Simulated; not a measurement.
What each level of theory costs: C13H10, SMILES c1ccc2c(c1)Cc1ccccc12, on Neoverse N1 cores, threads left to the program

Program: an electronic-structure code. No other job shared the machine, and each run was timed once from launch to exit. Hardware: an Arm Neoverse N1 node (56 of its 64 cores, memory capped at 64 GiB); an Intel Xeon 6975P-C node (Granite Rapids, 96 cores, 192 hardware threads, 360 GiB); a node with eight NVIDIA H100 80GB cards and 96 AMD EPYC 7R13 cores; a node with four NVIDIA GB200 cards and 144 Grace (Neoverse V2) cores. Times and memory are rounded to two significant figures, and ratios are formed from the unrounded values. A row is a single run, so small differences between rows aren't established. System services beside the runs took up to 3 cores (rounded up). Runs with a thread on every core shared the cores with them. Precision is the program's default, which works at lower precision where that pays. Card memory is the largest of readings taken every 0.4 s, so short peaks can be missed, and it isn't given for runs under about 3 s. It shows what a run took, which needn't be the least that it can run in: the program holds more work at once where threads and free memory allow. The program fits or factors the two-electron integrals of a Gaussian basis by default.

The first rung is HF.

Commands are shown without the flags for output files and display.

```
atoms           : 23
electrons       : 88
basis           : cc-pvtz
basis functions : 530
```

The input file:

```yaml
crystal:
  periodic: [false, false, false]
  atoms:
    - { symbol: C, position_ang: [3.4400, -0.0300, 0.0400] }
    - { symbol: C, position_ang: [2.9500, -1.3400, 0.0600] }
    - { symbol: C, position_ang: [1.5700, -1.6000, 0.0500] }
    # ... 19 more atoms, left out here ...
    - { symbol: H, position_ang: [-1.3900, -2.5200, 0.0300] }
basis:
  gaussian: { orbitals: cc-pvtz }
hamiltonian: { xc: hf }
```

Command for every rung:

```bash
taskset -c 8-63 dft run input.yaml --backend cpu --max-ram 64GiB
```

Lines that stand in the other rungs' inputs in place of, or beside, those above:

```yaml
# PBE
hamiltonian: { xc: pbe }
# r2SCAN
hamiltonian: { xc: r2scan }
# PBE0
hamiltonian: { xc: pbe0 }
# wB97M-V
hamiltonian: { xc: { name: wB97M-V } }
# MP2
correlation: { method: mp2 }
# (no hamiltonian line)
# RPA on PBE0
hamiltonian: { xc: pbe0 }
correlation: { method: rpa }
```

```csv
level,wall time,against HF,stage clocks,of them integrals and mean field,outside them,SCF iterations,threads,host memory (GiB),from the log
HF,2.9 s,1.0,2.8 s,,0.11 s,13,56,2.6,
PBE0,3.8 s,1.3,3.6 s,,0.15 s,18,56,2.8,
r2SCAN,4.9 s,1.7,4.7 s,,0.16 s,23,56,2.0,
MP2,9.1 s,3.1,9.0 s,7.9 s,0.13 s,22,56,3.5,restricted state unstable
wB97M-V,9.6 s,3.3,9.4 s,,0.20 s,19,56,3.8,
RPA on PBE0,11 s,3.6,10 s,7.3 s,0.17 s,23,56,3.9,
```

The stage clocks are the program's own, summed: integrals and mean field (with any wait for a card to open) and correlated steps. Outside them lie the rest of start-up, exit and work without a clock of its own.

SCF iterations count the mean-field evaluations that the program logged over all starts and steps, those after a first convergence included. Functionals ending in -V hold the non-local VV10 term, a sum over pairs of grid points whose cost follows the grid and not the basis. Correlated methods freeze the cores.

«restricted state unstable»: the stability test found that unrestricted orbitals would lower the mean field; the run kept the restricted one. A row without this remark may not have been tested. «workers unbound»: the program didn't bind its workers to cores in this run.

The correlated rungs form their own integrals and mean field, which can cost more than the first rung's, so the added time isn't the cost of correlation alone.

The same inputs on other machines (Xeon 6975P-C cores, threads left to the program: dft run input.yaml --backend cpu; 1 × H100: dft run input.yaml --backend cuda --devices 1; 1 × GB200: dft run input.yaml --backend cuda --devices 1). Wall time, with the stage clocks in brackets, then large parts of it, card memory and remarks from the log (those on the input that the first machine's log also gives are left out):

| level | Xeon 6975P-C cores | 1 × H100 | 1 × GB200 |
| --- | --- | --- | --- |
| HF | 1.7 s (1.7 s; workers unbound) | 2.2 s (1.2 s) | 2.1 s (1.4 s) |
| MP2 | 4.8 s (4.7 s; mean field 4.5 s; restricted state unstable; workers unbound) | 3.2 s (2.1 s; mean field 2.0 s; 6.3 GiB; restricted state unstable) | 2.9 s (2.3 s; mean field 2.3 s; restricted state unstable) |
| PBE | 1.3 s (1.2 s; workers unbound) | 2.6 s (1.5 s) | 2.9 s (2.2 s) |
| PBE0 | 1.9 s (1.8 s; workers unbound) | 2.5 s (1.4 s) | 2.5 s (1.9 s) |
| RPA on PBE0 | 4.9 s (4.7 s; mean field 3.7 s; workers unbound) | 4.1 s (3.0 s; mean field 2.6 s; 8.4 GiB) | 4.0 s (3.4 s; mean field 3.2 s; 7.3 GiB) |
| r2SCAN | 1.8 s (1.7 s; workers unbound) | 3.0 s (1.8 s; 6.5 GiB) | 3.2 s (2.6 s; 6.8 GiB) |
| wB97M-V | 3.8 s (3.6 s; workers unbound) | 3.6 s (2.4 s; 8.1 GiB) | 4.3 s (3.5 s; 8.5 GiB) |

On some of these machines the first rung is short, so ratios to it would be rough, and on cards its stage clocks hold the wait for the card to open.

Task: How long does PBE take on Neoverse N1 cores, threads left to the program?

Result: 2.9 s, at two digits the same as the first rung, in 24 SCF iterations against 13; peak host memory 1.8 GiB.
